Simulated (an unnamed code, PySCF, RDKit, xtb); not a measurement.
# C3H8O4S: which of the isomers drawn lies lowest?

Which of a sample of isomers of C3H8O4S is the most stable in the gas at 298.15 K, and what are its properties? The sample is small against all isomers, and the most stable one of this formula need not be in it.

The funnel: GFN2-xTB relaxations, single points with a density functional, relaxations at B3LYP-D3(BJ)/def2-SVP, harmonic vibrations (at GFN2-xTB), and a last energy at a higher level. All values are calculated.

## 1. Candidates

Isomers were taken from a list of plausible structures; this is a sample, not all of them. That gives 9 candidates.

```
label                  SMILES     spin
 c032  C[O+](C)CS(=O)(=O)[O-]  singlet
 c053         COCOC[SH](=O)=O  singlet
 c460          CS(=O)(=O)OCCO  singlet
 c588          COCOS(C)(=O)=O  singlet
 c793          COS(=O)(=O)CCO  singlet
 c835    CO[C@H](C)S(=O)(=O)O  singlet
 c842          COCS(=O)(=O)OC  singlet
 c886    C[C@H](O)CS(=O)(=O)O  singlet
 c898          CCOCS(=O)(=O)O  singlet
```

Candidates are built by distance geometry, with a force field where one applies, in up to four conformers (letters a to d).

## 2. Search with GFN2-xTB

All 30 starts are relaxed the same way. One of them, c460a (taken from a list of plausible isomers, embedded by distance geometry and MMFF94), in full:

The input, start.xyz:

```xyz
16
c460a
C     -2.936294    -0.361166    -0.966421
C      0.910611    -0.356255    -0.287076
C      1.708084     0.488491    -1.287300
O     -1.155570     0.893715    -2.443416
O     -1.343237     1.567065     0.013287
O     -0.415966    -0.632617    -0.724777
O      1.626715    -0.069333    -2.593169
S     -1.451874     0.580283    -1.072483
H     -2.980575    -1.135564    -1.665874
H     -3.051040    -0.697941     0.086689
H     -3.762783     0.355095    -1.182928
H      0.893141     0.109017     0.665809
H      1.384331    -1.310573    -0.199294
H      1.275434     1.527323    -1.351172
H      2.738650     0.564265    -0.986079
H      0.720972     0.161896    -2.967220
```

Launch:

```console
$ xtb start.xyz --gfn 2 --opt
```

Standard output (excerpt; [...] marks lines left out):

```text
* xtb version 6.7.1
[...]
          :  # basis functions                  46          :
[...]
          :  # electrons                        50          :
[...]
          :  Hamiltonian                  GFN2-xTB          :
[...]
          :  net charge                          0          :
          :  unpaired electrons                  0          :
[...]
   *** convergence criteria satisfied after 11 iterations ***
[...]
   *** GEOMETRY OPTIMIZATION CONVERGED AFTER 13 ITERATIONS ***
[...]
   *** convergence criteria satisfied after 3 iterations ***
[...]
         ::                     SUMMARY                     ::
         :::::::::::::::::::::::::::::::::::::::::::::::::::::
         :: total energy             -30.011935977132 Eh    ::
         :: gradient norm              0.000407268808 Eh/a0 ::
         :: HOMO-LUMO gap              7.203886109014 eV    ::
         ::.................................................::
         :: SCC energy               -30.234651028482 Eh    ::
         :: -> isotropic ES            0.090003057463 Eh    ::
         :: -> anisotropic ES         -0.010014584082 Eh    ::
         :: -> anisotropic XC         -0.000099486456 Eh    ::
         :: -> dispersion             -0.012361720433 Eh    ::
         :: repulsion energy           0.222715051350 Eh    ::
         :: add. restraining           0.000000000000 Eh    ::
         :: total charge               0.000000000000 e     ::
         :::::::::::::::::::::::::::::::::::::::::::::::::::::
[...]
        25        2.0000           -0.4122648             -11.2183 (HOMO)
        26                         -0.1475269              -4.0144 (LUMO)
[...]
          | TOTAL ENERGY              -30.011935977132 Eh   |
          | GRADIENT NORM               0.000407268808 Eh/α |
          | HOMO-LUMO GAP               7.203886109014 eV   |
           -------------------------------------------------
[...]
```

## 3. The minima found

30 of the 30 relaxations converged. 30 distinct structures remain, the lowest 22 here:

| label | start | SMILES after | spin | energy (kcal/mol) |
| --- | --- | --- | --- | --- |
| c886c | drawn | C[C@H](O)CS(=O)(=O)O | singlet | 0.0 |
| c886b | drawn | C[C@H](O)CS(=O)(=O)O | singlet | 4.5 |
| c835a | drawn | CO[C@H](C)S(=O)(=O)O | singlet | 4.9 |
| c886a | drawn | C[C@H](O)CS(=O)(=O)O | singlet | 5.3 |
| c588c | drawn | COCOS(C)(=O)=O | singlet | 6.2 |
| c588a | drawn | COCOS(C)(=O)=O | singlet | 6.8 |
| c460a | drawn | CS(=O)(=O)OCCO | singlet | 7.2 |
| c793c | drawn | COS(=O)(=O)CCO | singlet | 7.4 |
| c588d | drawn | COCOS(C)(=O)=O | singlet | 8.8 |
| c898d | drawn | CCOCS(=O)(=O)O | singlet | 10.2 |
| c898a | drawn | CCOCS(=O)(=O)O | singlet | 10.4 |
| c898c | drawn | CCOCS(=O)(=O)O | singlet | 10.7 |
| c460b | drawn | CS(=O)(=O)OCCO | singlet | 11.3 |
| c793d | drawn | COS(=O)(=O)CCO | singlet | 11.9 |
| c793b | drawn | COS(=O)(=O)CCO | singlet | 13.1 |
| c793a | drawn | COS(=O)(=O)CCO | singlet | 13.5 |
| c898b | drawn | CCOCS(=O)(=O)O | singlet | 13.9 |
| c460d | drawn | CS(=O)(=O)OCCO | singlet | 14.0 |
| c842a | drawn | COCS(=O)(=O)OC | singlet | 14.6 |
| c588b | drawn | COCOS(C)(=O)=O | singlet | 14.7 |
| c842b | drawn | COCS(=O)(=O)OC | singlet | 14.7 |
| c460c | drawn | CS(=O)(=O)OCCO | singlet | 14.8 |

## 4. Single points on the low minima

A choice of the minima (the low ones first, few conformers of a pattern, up to a cap) and the lowest that fell apart get a single point at r2SCAN-D4/def2-SVP on the tight-binding geometry, and one at HF/STO-3G for comparison. The lowest singlets are also tried as triplets at the same geometry (label ending in t). Within 30 kcal/mol but not screened, among others: c886a, c588d, c898c, c793b, c793a, c898b, c460d, c588b, c460c, c842c and 1 more. The first, c886c:

The input, input.yaml:

```yaml
crystal:
  periodic: [false, false, false]
  atoms:
    - {symbol: C, position_ang: [0.107584, 0.442926, -2.050653]}
    - {symbol: C, position_ang: [0.571901, 0.958480, -0.687549]}
    - {symbol: C, position_ang: [-0.582443, 0.892462, 0.317450]}
    - {symbol: O, position_ang: [1.688326, 0.265996, -0.206553]}
    - {symbol: O, position_ang: [-0.075201, -1.739538, 0.342059]}
    - {symbol: O, position_ang: [-2.301616, -1.055440, -0.392525]}
    - {symbol: O, position_ang: [-1.673149, -0.760612, 1.965766]}
    - {symbol: S, position_ang: [-1.160701, -0.806481, 0.431790]}
    - {symbol: H, position_ang: [-0.690997, 1.066458, -2.442979]}
    - {symbol: H, position_ang: [-0.257813, -0.577121, -1.956239]}
    - {symbol: H, position_ang: [0.942345, 0.456155, -2.747270]}
    - {symbol: H, position_ang: [0.904391, 2.001446, -0.780299]}
    - {symbol: H, position_ang: [1.425799, -0.658068, -0.054332]}
    - {symbol: H, position_ang: [-0.254447, 1.149792, 1.319416]}
    - {symbol: H, position_ang: [-1.439010, 1.485403, 0.019084]}
    - {symbol: H, position_ang: [-2.277864, -1.478796, 2.160870]}
basis:
  gaussian: {orbitals: def2-SVP}
hamiltonian: {xc: r2scan, dispersion: d4}
scf: {lower_state_search: off}
```

Launch:

```console
$ dft run input.yaml --threads 4 --pin off --max-ram 7830MiB --events-out events.jsonl --progress --plain --runs-dir runs
```

Standard output (excerpt; [...] marks lines left out):

```text
Warning: RAYON_NUM_THREADS=4 ignored (pool sized by the plan → 4); use --threads N
Functional definition: r2SCAN
  name "r2SCAN"
[...]
1715 factors; their error is unknown
[...]
mean field -22244.49531985 eV, -817.4701251439 hartree, gradient 8.4e-6 eV, S^2 0.000000; 0 other end points of the search recorded, 0 dependent functions left out
reference -22244.49532967 eV, -817.4701255049 hartree; 37, 37 occupied and 119, 119 virtual orbitals, 1715 factors
Total energy: -22244.60866797 eV, -817.4742906105 hartree
Checks for a lower state left out: stability, starts, cluster_reference, orbital_swaps, neighbouring_geometries, increment
```

Wall time 2.5 s (4 threads of Arm Neoverse V1, shared host); peak memory 0.22 GiB.

Relative energies in kcal/mol, each column from its lowest structure that stays in one piece:

```csv
label,SMILES,spin,GFN2-xTB,HF/STO-3G,r2SCAN-D4/def2-SVP
c886c,C[C@H](O)CS(=O)(=O)O,singlet,0.0,3.2,0.0
c886b,C[C@H](O)CS(=O)(=O)O,singlet,4.5,9.0,3.9
c460a,CS(=O)(=O)OCCO,singlet,7.2,2.4,7.5
c835a,CO[C@H](C)S(=O)(=O)O,singlet,4.9,5.6,8.8
c793c,COS(=O)(=O)CCO,singlet,7.4,1.4,10.5
c460b,CS(=O)(=O)OCCO,singlet,11.3,4.5,10.7
c898a,CCOCS(=O)(=O)O,singlet,10.4,7.7,11.1
c898d,CCOCS(=O)(=O)O,singlet,10.2,8.6,12.0
c588c,COCOS(C)(=O)=O,singlet,6.2,0.0,12.1
c588a,COCOS(C)(=O)=O,singlet,6.8,0.8,12.9
c793d,COS(=O)(=O)CCO,singlet,11.9,6.8,14.3
c842a,COCS(=O)(=O)OC,singlet,14.6,3.8,23.6
c842b,COCS(=O)(=O)OC,singlet,14.7,4.1,23.8
c886ct,C[C@H](O)CS(=O)(=O)O,triplet,–,–,165.8
c460at,CS(=O)(=O)OCCO,triplet,–,–,176.0
```

## 5. Third filter: density-functional geometries

6 candidates are relaxed at B3LYP-D3(BJ)/def2-SVP (chosen among the lowest in one piece, one conformer a pattern). The first, c886c:

Changes to input.yaml since step 4:

```diff
@@ -21,3 +21,4 @@
   gaussian: {orbitals: def2-SVP}
-hamiltonian: {xc: r2scan, dispersion: d4}
+hamiltonian: {xc: {name: B3LYP}, dispersion: d3bj}
 scf: {lower_state_search: off}
+relax: {f_tol: 0.006}
```

Launch:

```console
$ dft run input.yaml --threads 4 --pin off --max-ram 7830MiB --events-out events.jsonl --progress --plain --runs-dir runs
```

Standard output:

```text
Warning: RAYON_NUM_THREADS=4 ignored (pool sized by the plan → 4); use --threads N
The last accepted step is kept in runs//last_step.txt (removed where the run ends without a failure and the disk answers)
Functional definition: B3LYP
  name "B3LYP"
  parameter a0 = 0.2
  parameter ax = 0.72
  parameter ac = 0.81
  exchange = (1 - a0 - ax)*slater_x + ax*b88_x + a0*exact_x
  correlation = (1 - ac)*vwn_rpa_c + ac*lyp_c
these checks for a lower state are left out or cut short: stability, starts, cluster_reference, orbital_swaps, neighbouring_geometries, increment
1674 factors; integrals over basis functions are off by at most 3.3e-4 eV
mean field evaluation 1: about -22233.7498 eV, gradient 9.7e1 eV
mean field evaluation 2: about -22214.5819 eV, gradient 1.4e2 eV
mean field evaluation 4: about -22250.9618 eV, gradient 6.9e0 eV
mean field evaluation 8: about -22251.1062 eV, gradient 6.0e-1 eV
mean field evaluation 16: about -22251.1069 eV, gradient 1.8e-4 eV
mean field -22251.10689931 eV, -817.7130962075 hartree, gradient 3.2e-6 eV, S^2 0.000000; 0 other end points of the search recorded, 0 dependent functions left out
the calculation of the forces begins
reference -22251.10713781 eV, -817.7131049725 hartree; 37, 37 occupied and 119, 119 virtual orbitals, 1674 factors
relax step   1: F+E_penalty+E_count = -22251.86406892 eV  Δ(F+E_penalty+E_count) = +0.000e0 eV  max|allowed force component| = 1.928e0 eV/Å  Δτ_max = 0.0000 Å  (18 SCF iters, accepted)
these checks for a lower state are left out or cut short: stability, starts, cluster_reference, orbital_swaps, neighbouring_geometries, increment
1674 factors; integrals over basis functions are off by at most 3.5e-4 eV
mean field -22251.28110007 eV, -817.7194979676 hartree, gradient 1.3e-6 eV, S^2 0.000000; 0 other end points of the search recorded, 0 dependent functions left out
the calculation of the forces begins
reference -22251.28134029 eV, -817.7195067956 hartree; 37, 37 occupied and 119, 119 virtual orbitals, 1674 factors
relax step   2: F+E_penalty+E_count = -22252.01880112 eV  Δ(F+E_penalty+E_count) = -1.547e-1 eV  max|allowed force component| = 1.021e0 eV/Å  Δτ_max = 0.1937 Å  (19 SCF iters, accepted)
these checks for a lower state are left out or cut short: stability, starts, cluster_reference, orbital_swaps, neighbouring_geometries, increment
1674 factors; integrals over basis functions are off by at most 3.5e-4 eV
mean field evaluation 32: about -22251.3165 eV, gradient 4.2e-5 eV
mean field -22251.31647709 eV, -817.7207980490 hartree, gradient 1.4e-6 eV, S^2 0.000000; 0 other end points of the search recorded, 0 dependent functions left out
the calculation of the forces begins
reference -22251.31671677 eV, -817.7208068571 hartree; 37, 37 occupied and 119, 119 virtual orbitals, 1674 factors
relax step   3: F+E_penalty+E_count = -22252.05324788 eV  Δ(F+E_penalty+E_count) = -3.445e-2 eV  max|allowed force component| = 2.595e-1 eV/Å  Δτ_max = 0.0535 Å  (21 SCF iters, accepted)
[... from here on, the SCF cycles and remarks between the steps are left out ...]
relax step   4: F+E_penalty+E_count = -22252.05084050 eV  Δ(F+E_penalty+E_count) = +2.407e-3 eV  max|allowed force component| = 3.349e-1 eV/Å  Δτ_max = 0.0980 Å  (20 SCF iters, rejected (line search))
relax step   5: F+E_penalty+E_count = -22252.06279922 eV  Δ(F+E_penalty+E_count) = -9.551e-3 eV  max|allowed force component| = 6.501e-2 eV/Å  Δτ_max = 0.0477 Å  (21 SCF iters, accepted)
relax step   6: F+E_penalty+E_count = -22252.06791829 eV  Δ(F+E_penalty+E_count) = -5.119e-3 eV  max|allowed force component| = 1.275e-1 eV/Å  Δτ_max = 0.1000 Å  (20 SCF iters, accepted)
relax step   7: F+E_penalty+E_count = -22252.06305921 eV  Δ(F+E_penalty+E_count) = +4.859e-3 eV  max|allowed force component| = 4.895e-1 eV/Å  Δτ_max = 0.1500 Å  (20 SCF iters, rejected (line search))
relax step   8: F+E_penalty+E_count = -22252.07149246 eV  Δ(F+E_penalty+E_count) = -3.574e-3 eV  max|allowed force component| = 7.816e-2 eV/Å  Δτ_max = 0.0728 Å  (21 SCF iters, accepted)
relax step   9: F+E_penalty+E_count = -22252.07411900 eV  Δ(F+E_penalty+E_count) = -2.627e-3 eV  max|allowed force component| = 1.319e-1 eV/Å  Δτ_max = 0.0721 Å  (21 SCF iters, accepted)
relax step  10: F+E_penalty+E_count = -22252.07368249 eV  Δ(F+E_penalty+E_count) = +4.365e-4 eV  max|allowed force component| = 5.315e-1 eV/Å  Δτ_max = 0.1097 Å  (20 SCF iters, rejected (line search))
relax step  11: F+E_penalty+E_count = -22252.07646981 eV  Δ(F+E_penalty+E_count) = -2.351e-3 eV  max|allowed force component| = 9.469e-2 eV/Å  Δτ_max = 0.0548 Å  (21 SCF iters, accepted)
relax step  12: F+E_penalty+E_count = -22252.07860291 eV  Δ(F+E_penalty+E_count) = -2.133e-3 eV  max|allowed force component| = 1.100e-1 eV/Å  Δτ_max = 0.0562 Å  (21 SCF iters, accepted)
relax step  13: F+E_penalty+E_count = -22252.07970957 eV  Δ(F+E_penalty+E_count) = -1.107e-3 eV  max|allowed force component| = 2.121e-1 eV/Å  Δτ_max = 0.0844 Å  (19 SCF iters, accepted)
relax step  14: F+E_penalty+E_count = -22252.07263976 eV  Δ(F+E_penalty+E_count) = +7.070e-3 eV  max|allowed force component| = 4.397e-1 eV/Å  Δτ_max = 0.1119 Å  (20 SCF iters, rejected (line search))
relax step  15: F+E_penalty+E_count = -22252.08171446 eV  Δ(F+E_penalty+E_count) = -2.005e-3 eV  max|allowed force component| = 1.205e-1 eV/Å  Δτ_max = 0.0547 Å  (21 SCF iters, accepted)
relax step  16: F+E_penalty+E_count = -22252.08216527 eV  Δ(F+E_penalty+E_count) = -4.508e-4 eV  max|allowed force component| = 4.408e-2 eV/Å  Δτ_max = 0.0221 Å  (21 SCF iters, accepted)
relax step  17: F+E_penalty+E_count = -22252.08227469 eV  Δ(F+E_penalty+E_count) = -1.094e-4 eV  max|allowed force component| = 8.195e-3 eV/Å  Δτ_max = 0.0160 Å  (22 SCF iters, accepted)
relax step  18: F+E_penalty+E_count = -22252.08229914 eV  Δ(F+E_penalty+E_count) = -2.445e-5 eV  max|allowed force component| = 7.515e-3 eV/Å  Δτ_max = 0.0078 Å  (14 SCF iters, accepted)
these checks for a lower state are left out or cut short: stability, starts, cluster_reference, orbital_swaps, neighbouring_geometries, increment
1674 factors; integrals over basis functions are off by at most 3.5e-4 eV
mean field -22251.34321393 eV, -817.7217806097 hartree, gradient 1.0e-6 eV, S^2 0.000000; 0 other end points of the search recorded, 0 dependent functions left out
the calculation of the forces begins
reference -22251.34345038 eV, -817.7217892991 hartree; 37, 37 occupied and 119, 119 virtual orbitals, 1674 factors
relax step  19: F+E_penalty+E_count = -22252.08230364 eV  Δ(F+E_penalty+E_count) = -4.493e-6 eV  max|allowed force component| = 1.614e-3 eV/Å  Δτ_max = 0.0023 Å  (14 SCF iters, accepted)
Total energy: -22252.08254008 eV, -817.7489503448 hartree
Atom 0 at     0.093639     0.456193    -2.095237 Å, force     0.000669    -0.000146    -0.000247 eV/Å
Atom 1 at     0.559962     0.928944    -0.717572 Å, force    -0.001211     0.001614    -0.000893 eV/Å
Atom 2 at    -0.517020     0.802021     0.380021 Å, force    -0.000177    -0.001288     0.001307 eV/Å
Atom 3 at     1.761525     0.321397    -0.315742 Å, force    -0.001162    -0.001534     0.000903 eV/Å
Atom 4 at     0.033117    -1.777810     0.539344 Å, force    -0.000221     0.000502    -0.000181 eV/Å
Atom 5 at    -2.244490    -1.129151    -0.385688 Å, force    -0.000879    -0.000054    -0.000255 eV/Å
Atom 6 at    -1.749714    -0.854409     2.042470 Å, force    -0.000435    -0.000382    -0.000627 eV/Å
Atom 7 at    -1.126638    -0.886719     0.524132 Å, force     0.001190    -0.000083     0.001378 eV/Å
Atom 8 at    -0.825811     0.972136    -2.413016 Å, force     0.000295     0.000250     0.000235 eV/Å
Atom 9 at    -0.107737    -0.625909    -2.098609 Å, force     0.000336    -0.000641    -0.000631 eV/Å
Atom 10 at     0.886540     0.656833    -2.829692 Å, force    -0.000011    -0.000255     0.000036 eV/Å
Atom 11 at     0.775073     2.010179    -0.774757 Å, force    -0.000274     0.000191    -0.000050 eV/Å
Atom 12 at     1.567936    -0.613443    -0.131537 Å, force     0.000687     0.000344    -0.000657 eV/Å
Atom 13 at    -0.083397     1.045338     1.359556 Å, force     0.000097     0.000370     0.000192 eV/Å
Atom 14 at    -1.404186     1.422950     0.192394 Å, force     0.000333     0.000900    -0.000419 eV/Å
Atom 15 at    -2.691693    -1.085489     1.961967 Å, force     0.000764     0.000213    -0.000091 eV/Å
Dipole moment:    -0.462455     0.487398     0.151265 e Å
Checks for a lower state left out: stability, starts, cluster_reference, orbital_swaps, neighbouring_geometries, increment
```

Run time: 55 s. Hardware: 4 threads of Arm Neoverse V1, shared host; peak memory 0.44 GiB.

Energy change by step (eV): 0.0000, -0.1547, -0.1892, -0.1868, -0.1987, -0.2038, -0.1990, -0.2074, -0.2101, -0.2096, -0.2124, -0.2145, -0.2156, -0.2086, -0.2176, -0.2181, -0.2182, -0.2182, -0.2182.

After the run. Bond lengths: C1–C2 1.529 Å, C2–C3 1.543 Å, C2–O4 1.405 Å, C3–S8 1.801 Å, O5–S8 1.463 Å, O6–S8 1.462 Å, O7–S8 1.642 Å, C1–H9 1.101 Å, C1–H10 1.101 Å, C1–H11 1.099 Å, C2–H12 1.104 Å, O4–H13 0.972 Å, C3–H14 1.099 Å, C3–H15 1.099 Å, O7–H16 0.973 Å. Some angles: C1–C2–C3 113.7°, C1–C2–O4 112.6°, C3–C2–O4 111.0°, C2–C3–S8 111.7°, C3–S8–O5 107.7°, C3–S8–O6 111.4°, C3–S8–O7 100.6°, O5–S8–O6 120.8°, O5–S8–O7 107.7°, O6–S8–O7 106.8°.

(Continued in part 2 of 3.)
